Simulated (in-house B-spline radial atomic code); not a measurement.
# V³⁺: density, ELF and screening along the radius

How do the shells of V³⁺ show in real space, and how much do the settings move them?

Program: in-house B-spline radial atomic code version 1. Level of theory: several methods, spin-polarised, as named in each step; spherical all-electron atom at the radial basis limit. These are calculated values, not measurements, unless marked.

### 1 The atom as given

```
element       : vanadium (Z = 23)
charge        : +3
electrons     : 20
configuration : [Ar] 3d2
nucleus       : point (non-relativistic runs) or finite (X2C runs)
```

Outer shells as boxes (Hund's rule):

[Ar] 3d2
```
[Ar] core
3d [↑ ][↑ ][  ][  ][  ]
```

Where spins are not typed, each open shell is filled with up spins first.

### 2 LDA (VWN5), X2C

The run's settings:

```ini
Z = 23
electrons = 20.0
configuration = [Ar] 3d2
hamiltonian = x2c
method = lda,vwn
spin_polarised = True
nucleus = fermi
rms_radius = 3.6002
mass_number = 51
atomic_mass = 50.943957664
speed_of_light = 137.035999084
```

Launch:

```bash
> python run_scf.py task.json out
```

task.json lists these runs, among others, and the program works through them in turn.

Results of the run (chosen fields of its result record, rounded):

```text
{
  "status": "converged",
  "scf [iteration, energy, orbital gradient]": [
    [1, -936.523056216, 0.548],
    [2, -942.041526887, 0.385],
    [3, -944.839046485, 0.0947],
    [4, -945.05475321, 0.0184],
    [5, -945.060341193, 0.014],
    [6, -945.064620029, 0.00146],
    [7, -945.064652384, 6.18e-05],
    [8, -945.064652438, 1.14e-05],
    [9, -945.06465244, 1.33e-07]
  ],
  "energy [hartree]": {"total": -945.06465244, "kinetic": 954.595190954, "nuclear": -2227.94270805, "coulomb": 370.653175603, "xc": -42.3703109441},
  "orbitals [hartree, bohr; first row names the columns]": [
    ["name", "occ", "eps", "<r>", "<r^2>", "<1/r>", "r_max"],
    ["1s up", 1.0, -197.7703, 0.066296, 0.0059231, 23.039, 0.043275],
    ["1s down", 1.0, -197.77041, 0.066295, 0.005923, 23.039, 0.043275],
    ["2s up", 1.0, -23.373125, 0.30906, 0.11299, 4.8188, 0.25624],
    ["2s down", 1.0, -23.340367, 0.30876, 0.11276, 4.8237, 0.25612],
    ["2p up", 3.0, -19.760059, 0.27459, 0.092968, 4.6963, 0.20804],
    ["2p down", 3.0, -19.734535, 0.27426, 0.092716, 4.7008, 0.20792],
    ["3s up", 1.0, -3.8343677, 0.93821, 1.0136, 1.511, 0.81629],
    ["3s down", 1.0, -3.7543859, 0.93998, 1.0178, 1.5074, 0.81675],
    ["3p up", 3.0, -2.8723023, 0.99321, 1.1564, 1.3832, 0.8376],
    ["3p down", 3.0, -2.7940826, 0.99638, 1.1646, 1.3785, 0.83847],
    ["3d up", 2.0, -1.3996197, 1.168, 1.6913, 1.0977, 0.84566]
  ],
  "sum_r [bohr^k]": {"-1": 97.41131, "1": 12.57996, "2": 13.17161},
  "radius_at_0.001 [bohr]": 2.782,
  "radius_enclosing_fraction [bohr]": {"0.5": 0.4793, "0.9": 1.332, "0.99": 2.158},
  "slater [hartree]": {
    "F0(3p up,3p up)": 0.90915,
    "F2(3p up,3p up)": 0.45617,
    "F0(3p up,3p down)": 0.90778,
    "F2(3p up,3p down)": 0.45538,
    "F0(3p up,3d up)": 0.83991,
    "F2(3p up,3d up)": 0.40187,
    "G1(3p up,3d up)": 0.49969,
    "G3(3p up,3d up)": 0.30359,
    "F0(3p down,3p down)": 0.90642,
    "F2(3p down,3p down)": 0.4546,
    "F0(3p down,3d up)": 0.83879,
    "F2(3p down,3d up)": 0.40137,
    "F0(3d up,3d up)": 0.78527,
    "F2(3d up,3d up)": 0.37003,
    "F4(3d up,3d up)": 0.23155
  }
}
```

Run time: 0.2 s. Hardware: 1 thread, shared host.

radius_at_0.001 is where the density falls to 0.001 electrons per bohr³.

Fields along the radius, from the same record (one point in 2):

```
r (bohr)  4πr²n (1/bohr)       ELF  screened charge r·V (e)  reduced gradient s  4πr²(n↑−n↓)
 0.00753           4.593    0.9997                    22.27              0.4906   -0.0002292
  0.0108           7.912    0.9995                    21.97              0.4833   -0.0003942
  0.0155           12.83    0.9990                    21.54              0.4964   -0.0006383
  0.0222           18.99    0.9977                    20.97              0.5322   -0.0009480
  0.0318           24.82    0.9922                    20.21              0.5970    -0.001272
  0.0455           27.42    0.9591                    19.25              0.6953    -0.001565
  0.0652           24.99    0.7345                    18.05              0.7934    -0.001911
  0.0935           21.04    0.3100                    16.59              0.6797    -0.001668
   0.134           22.94    0.3772                    14.81              0.3387     0.006826
   0.192           29.08    0.7518                    12.76              0.3466      0.05778
   0.275           26.14    0.8323                    10.67              0.5964       0.2368
   0.394           13.68    0.3807                    8.732              0.9096       0.6526
   0.565           9.147    0.2017                    6.824              0.3274        1.267
   0.810           11.50    0.7843                    4.955              0.3536        1.659
    1.16           7.735    0.7901                    3.652              0.7703        1.370
    1.66           2.275    0.3967                    3.127               1.582       0.6773
    2.38          0.2971   0.03586                    3.013               3.670       0.1694
    3.41         0.01792  0.001413                    3.001               10.58      0.01564
```

### 3 PBE, X2C

Settings: those of step 2 with these lines changed.

```diff
@@ -4,3 +4,3 @@
 hamiltonian = x2c
-method = lda,vwn
+method = pbe,pbe
 spin_polarised = True
```

Result record:

```text
{
  "status": "converged",
  "scf [iteration, energy, orbital gradient]": [
    [1, -938.480758445, 0.533],
    [2, -944.194429259, 0.366],
    [3, -946.834566239, 0.0857],
    [4, -947.041206442, 0.018],
    [5, -947.046262339, 0.013],
    [6, -947.050490814, 0.00127],
    [7, -947.050515695, 4.49e-05],
    [8, -947.050515727, 8.11e-06],
    [9, -947.050515727, 3.75e-07],
    [10, -947.050515727, 9.35e-09]
  ],
  "energy [hartree]": {"total": -947.050515727, "kinetic": 957.157556993, "nuclear": -2230.67429064, "coulomb": 370.869577016, "xc": -44.4033590943},
  "orbitals [hartree, bohr; first row names the columns]": [
    ["name", "occ", "eps", "<r>"],
    ["1s up", 1.0, -198.27033, 0.066165],
    ["1s down", 1.0, -198.27082, 0.066164],
    ["2s up", 1.0, -23.427025, 0.30817],
    ["2s down", 1.0, -23.397004, 0.30787],
    ["2p up", 3.0, -19.768145, 0.27418],
    ["2p down", 3.0, -19.745104, 0.27384],
    ["3s up", 1.0, -3.8487032, 0.93667],
    ["3s down", 1.0, -3.7642788, 0.93798],
    ["3p up", 3.0, -2.8747629, 0.99262],
    ["3p down", 3.0, -2.791774, 0.99538],
    ["3d up", 2.0, -1.3916761, 1.1721]
  ],
  "sum_r [bohr^k]": {"-1": 97.53316, "1": 12.57533, "2": 13.16652}
}
```

Wall time 0.22 s (1 thread, shared host).

The record's radial tables, every 4th point:

```
r (bohr)  4πr²n (1/bohr)      ELF  screened charge r·V (e)  reduced gradient s  4πr²(n↑−n↓)
 0.00754           4.627   0.9997                    22.27              0.4908   -0.0002535
  0.0155           12.89   0.9990                    21.54              0.4966   -0.0007046
  0.0318           24.90   0.9922                    20.20              0.5976    -0.001411
  0.0654           24.95   0.7298                    18.04              0.7956    -0.002262
   0.134           22.94   0.3772                    14.81              0.3365     0.005209
   0.276           26.07   0.8325                    10.64              0.6011       0.2352
   0.567           9.104   0.2037                    6.805              0.3156        1.254
    1.16           7.755   0.7899                    3.649              0.7745        1.383
    2.39          0.2889  0.03396                    3.013               3.665       0.1673
```

### 4 Hartree-Fock, X2C

Settings: those of step 3 with these lines changed.

```diff
@@ -4,3 +4,3 @@
 hamiltonian = x2c
-method = pbe,pbe
+method = hf
 spin_polarised = True
```

Result record:

```text
{
  "status": "converged",
  "scf [iteration, energy, orbital gradient]": [
    [1, -937.883815177, 0.535],
    [2, -945.135335635, 0.246],
    [3, -946.226463151, 0.0789],
    [4, -946.364735264, 0.0253],
    [5, -946.380566502, 0.0106],
    [6, -946.38281426, 0.00142],
    [7, -946.382835095, 0.00025],
    [8, -946.382835917, 4.7e-05],
    [9, -946.382835944, 4.26e-06],
    [10, -946.382835945, 2.25e-07]
  ],
  "energy [hartree]": {"total": -946.382835944, "kinetic": 957.190066057, "nuclear": -2230.6365918, "coulomb": 370.237625459, "exact_exchange": -43.1739356634},
  "orbitals [hartree, bohr; first row names the columns]": [
    ["name", "occ", "eps", "<r>"],
    ["1s up", 1.0, -204.15915, 0.066113],
    ["1s down", 1.0, -204.16015, 0.066113],
    ["2s up", 1.0, -25.486543, 0.30607],
    ["2s down", 1.0, -25.439116, 0.30557],
    ["2p up", 3.0, -21.391326, 0.27322],
    ["2p down", 3.0, -21.343909, 0.27251],
    ["3s up", 1.0, -4.5464973, 0.9367],
    ["3s down", 1.0, -4.3889949, 0.93814],
    ["3p up", 3.0, -3.3480619, 0.99467],
    ["3p down", 3.0, -3.1577228, 0.9997],
    ["3d up", 2.0, -1.7078181, 1.1618]
  ],
  "sum_r [bohr^k]": {"-1": 97.53079, "1": 12.5626, "2": 13.08519}
}
```

Wall time 0.33 s (1 thread, shared host).

Fields along the radius, from the same record (one point in 4):

```
r (bohr)  4πr²n (1/bohr)      ELF  screened charge r·V (e)  reduced gradient s  4πr²(n↑−n↓)
 0.00752           4.603   0.9997                    22.27              0.4898   -0.0003043
  0.0154           12.78   0.9991                    21.55              0.4952   -0.0008400
  0.0317           24.88   0.9925                    20.21              0.5962    -0.001656
  0.0651           25.00   0.7367                    18.06              0.7971    -0.002477
   0.134           22.90   0.3754                    14.81              0.3341     0.003807
   0.274           26.37   0.8374                    10.69              0.5946       0.2199
   0.563           8.966   0.1888                    6.849              0.3219        1.242
    1.16           7.825   0.7908                    3.643              0.7683        1.409
    2.37          0.2892  0.03467                    3.012               3.793       0.1617
```

### 5 BLYP, X2C

Settings: those of step 4 with these lines changed.

```diff
@@ -4,3 +4,3 @@
 hamiltonian = x2c
-method = hf
+method = b88,lyp
 spin_polarised = True
```

Result record:

```text
{
  "status": "converged",
  "scf [iteration, energy, orbital gradient]": [
    [1, -938.734076316, 0.541],
    [2, -944.367930052, 0.374],
    [3, -947.11325364, 0.0897],
    [4, -947.321111255, 0.0151],
    [5, -947.325461703, 0.0127],
    [6, -947.329473799, 0.00119],
    [7, -947.329498332, 4.53e-05],
    [8, -947.329498364, 5.47e-06],
    [9, -947.329498364, 2.62e-07],
    [10, -947.329498364, 1.14e-08]
  ],
  "energy [hartree]": {"total": -947.329498364, "kinetic": 957.47613092, "nuclear": -2231.01637268, "coulomb": 370.893771876, "xc": -44.6830284834},
  "orbitals [hartree, bohr; first row names the columns]": [
    ["name", "occ", "eps", "<r>"],
    ["1s up", 1.0, -198.34842, 0.066162],
    ["1s down", 1.0, -198.34878, 0.066161],
    ["2s up", 1.0, -23.42825, 0.3083],
    ["2s down", 1.0, -23.39895, 0.30801],
    ["2p up", 3.0, -19.777176, 0.27419],
    ["2p down", 3.0, -19.754544, 0.27387],
    ["3s up", 1.0, -3.8395795, 0.93651],
    ["3s down", 1.0, -3.7559363, 0.93829],
    ["3p up", 3.0, -2.868201, 0.9926],
    ["3p down", 3.0, -2.7866271, 0.99626],
    ["3d up", 2.0, -1.3888364, 1.1746]
  ],
  "sum_r [bohr^k]": {"-1": 97.54815, "1": 12.58347, "2": 13.20068}
}
```

It took 0.23 s on 1 thread, shared host.

Fields along the radius, from the same record (one point in 4):

```
r (bohr)  4πr²n (1/bohr)      ELF  screened charge r·V (e)  reduced gradient s  4πr²(n↑−n↓)
 0.00754           4.628   0.9997                    22.27              0.4909   -0.0002200
  0.0155           12.89   0.9990                    21.54              0.4967   -0.0006104
  0.0318           24.90   0.9922                    20.20              0.5976    -0.001208
  0.0654           24.95   0.7294                    18.04              0.7952    -0.001764
   0.134           22.96   0.3777                    14.81              0.3368     0.007138
   0.276           26.06   0.8321                    10.64              0.6012       0.2370
   0.567           9.129   0.2049                    6.805              0.3173        1.258
    1.17           7.572   0.7852                    3.633              0.7876        1.357
    2.40          0.2871  0.03397                    3.013               3.659       0.1663
```

### 6 The runs side by side

| run | total energy (hartree) | highest level (eV) | radius holding 50 / 90 / 99 % (bohr) | radius at n = 0.001 (bohr) | ELF minima on the full grid (bohr) |
| --- | --- | --- | --- | --- | --- |
| LDA (VWN5), X2C | -945.0647 | -38.086 | 0.479 / 1.33 / 2.16 | 2.78 | 0.11, 0.47 |
| PBE, X2C | -947.0505 | -37.869 | 0.479 / 1.33 / 2.16 | 2.79 | 0.11, 0.47 |
| Hartree-Fock, X2C | -946.3828 | -46.472 | 0.479 / 1.33 / 2.13 | 2.75 | 0.11, 0.47 |
| BLYP, X2C | -947.3295 | -37.792 | 0.479 / 1.33 / 2.17 | 2.80 | 0.11, 0.47 |

In the first run ELF has 2 minima on the grid, which mark the borders between shells. On the record's full grid the screened charge (r times the electrostatic potential) falls from 22.9 near the nucleus to 3.00 at 4.1 bohr; far out it tends to the net charge, 3. The grid is coarse (about 20 % a step), so the places of minima are rough. For X2C runs ELF uses the non-relativistic kinetic energy density, and the fields carry no picture-change correction.
